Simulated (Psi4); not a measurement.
**BP86/def2-SVPD (core potential, sweep point 2) run of SnTe (SMILES [Sn][Te])**

What is the vertical ionisation energy of SnTe at BP86/def2-SVPD (core potential, sweep point 2)? 

The calculation is run with Psi4 1.11.

## Step 1: Starting point

The species is SnTe (2 atoms), meant as a singlet with charge 0. As SMILES, `[Sn][Te]`. Geometry: relaxed at PBE0-D4/def2-TZVP.

Bond lengths: Sn1–Te2 2.518 Å.

## Step 2: A single-point energy at BP86/def2-SVPD (core potential, sweep point 2)

input.dat

```
memory 1600 mb

molecule m {
  Sn     0.000000     0.000000     0.009440
  Te     0.000000     0.000000     2.527330
  symmetry c1
}

set {
  basis def2-SVPD
  puream true
  scf_type pk
  dft_radial_points 99
  dft_spherical_points 590
}

e, wfn = energy("bp86", return_wfn=True)
```

Run with:

```
psi4 -n 1 input.dat output.dat
```

output.dat:

```text
[...]
    !!!  WARNING: ECP capability is in beta. Please check occupations closely.  !!!
[...]
  Running in c1 symmetry.
[...]
  Nuclear repulsion =  110.968138891595729
[...]
  Multiplicity = 1
[...]
  Nalpha       = 23
  Nbeta        = 23
[...]
    Number of basis functions: 67
[...]
   @RKS iter   1:  -481.51912831910067   -1.51987e+00   1.68351e-02 ADIIS/DIIS
[...]
   @RKS iter  12:  -482.62594735340292   -2.90493e-08   1.51358e-07 DIIS
[...]
    Orbital Energies [Eh]
    ---------------------
    Doubly Occupied:
       1A     -6.030639     2A     -4.918176     3A     -4.203855
       4A     -4.202310     5A     -4.202310     6A     -3.299679
       7A     -3.299679     8A     -3.293143     9A     -1.487217
      10A     -1.485252    11A     -1.485252    12A     -1.483476
      13A     -1.483475    14A     -0.960901    15A     -0.960901
      16A     -0.957891    17A     -0.956148    18A     -0.956148
      19A     -0.563388    20A     -0.400430    21A     -0.228979
      22A     -0.219469    23A     -0.219469
[...]
  @RKS Final Energy:  -482.62594735340292
   => Energetics <=
    Nuclear Repulsion Energy =            110.9681388915957285
    One-Electron Energy =               -1065.3039336533047390
    Two-Electron Energy =                 510.7712368017101880
    DFT Exchange-Correlation Energy =     -39.0613893934040561
    Empirical Dispersion Energy =           0.0000000000000000
    VV10 Nonlocal Energy =                  0.0000000000000000
    Total Energy =                       -482.6259473534029212
[...]
 Multipole Moments:
 ------------------------------------------------------------------------------------
     Multipole            Electronic (a.u.)      Nuclear  (a.u.)        Total (a.u.)
 ------------------------------------------------------------------------------------
 L = 1.  Multiply by 2.5417464519 to convert [e a0] to [Debye]
 Dipole X            :         -0.0000337            0.0000000           -0.0000337
 Dipole Y            :          0.0000102            0.0000000            0.0000102
 Dipole Z            :         -1.2121502            0.3755312           -0.8366190
 Magnitude           :                                                    0.8366190
[...]
```

Run time: 7.2 s. Hardware: 1 thread of Intel Xeon at 2.70GHz, shared host; peak memory 0.43 GiB.

## Step 3: The doublet cation at the same level

calc.dat

```
memory 1.6 GB

molecule {
  1 2
  Sn     0.000000     0.000000     0.009440
  Te     0.000000     0.000000     2.527330
  symmetry c1
}

set globals {
  basis                def2-SVPD
  reference            uks
  puream               true
  scf_type             pk
  dft_radial_points    99
  dft_spherical_points 590
  maxiter              100
}

E, wfn = energy('bp86', return_wfn=True)
```

Run with:

```
psi4 -n 1 calc.dat calc.out
```

calc.out:

```text
[...]
    !!!  WARNING: ECP capability is in beta. Please check occupations closely.  !!!
[...]
  Running in c1 symmetry.
[...]
  Nuclear repulsion =  110.968138891595729
[...]
  Multiplicity = 2
[...]
  Nalpha       = 23
  Nbeta        = 22
[...]
    Number of basis functions: 67
[...]
   @UKS iter   1:  -481.35087776570145   -1.35162e+00   1.51875e-02 ADIIS/DIIS
[...]
   @UKS iter  15:  -482.30232611110296   -4.47301e-07   9.71211e-07 DIIS
[...]
   @S^2 Observed:                7.531665534E-01
[...]
    Orbital Energies [Eh]
    ---------------------
    Alpha Occupied:
       1A     -6.276140     2A     -5.147108     3A     -4.457552
       4A     -4.445657     5A     -4.442001     6A     -3.531805
       7A     -3.526745     8A     -3.521095     9A     -1.739236
      10A     -1.736713    11A     -1.732926    12A     -1.724037
      13A     -1.723425    14A     -1.191876    15A     -1.190849
      16A     -1.187494    17A     -1.185289    18A     -1.182664
      19A     -0.810651    20A     -0.624225    21A     -0.468572
      22A     -0.445944    23A     -0.439845
    Alpha Virtual:
      24A     -0.340254    25A     -0.326548    26A     -0.219168
[...]
  @UKS Final Energy:  -482.30232611110296
   => Energetics <=
    Nuclear Repulsion Energy =            110.9681388915957285
    One-Electron Energy =               -1054.4782437660746837
    Two-Electron Energy =                 500.0564521402535547
    DFT Exchange-Correlation Energy =     -38.8486733768775210
    Empirical Dispersion Energy =           0.0000000000000000
    VV10 Nonlocal Energy =                  0.0000000000000000
    Total Energy =                       -482.3023261111029569
[...]
 Multipole Moments:
 ------------------------------------------------------------------------------------
     Multipole            Electronic (a.u.)      Nuclear  (a.u.)        Total (a.u.)
 ------------------------------------------------------------------------------------
 L = 1.  Multiply by 2.5417464519 to convert [e a0] to [Debye]
 Dipole X            :          0.0001411            0.0000000            0.0001411
 Dipole Y            :         -0.0000173            0.0000000           -0.0000173
 Dipole Z            :         -1.1351765            0.3755312           -0.7596453
 Magnitude           :                                                    0.7596454
[...]
```

Run time: 9.9 s. Hardware: 1 thread of Intel Xeon at 2.70GHz, shared host; peak memory 0.43 GiB.

## Step 4: What came out

At BP86/def2-SVPD (core potential, sweep point 2):

```
                                          quantity          value
                        singlet SnTe: total energy  -482.62595 Eh
                       singlet SnTe: dipole moment         2.13 D
                         singlet SnTe: HOMO energy       -5.97 eV
                         singlet SnTe: LUMO energy       -3.39 eV
                       singlet SnTe: HOMO–LUMO gap        2.58 eV
                      doublet cation: total energy  -482.30233 Eh
doublet cation: HOMO energy (highest over α and β)      -11.71 eV
 doublet cation: LUMO energy (lowest over α and β)      -11.66 eV
                              doublet cation: ⟨S²⟩          0.753
vertical ionisation energy (to the doublet cation)       8.806 eV
```

What this shows: Removing an electron at fixed nuclei costs 8.81 eV (850 kJ/mol). −ε(HOMO) before ionisation, 5.97 eV, is 2.83 eV below this ionisation energy.
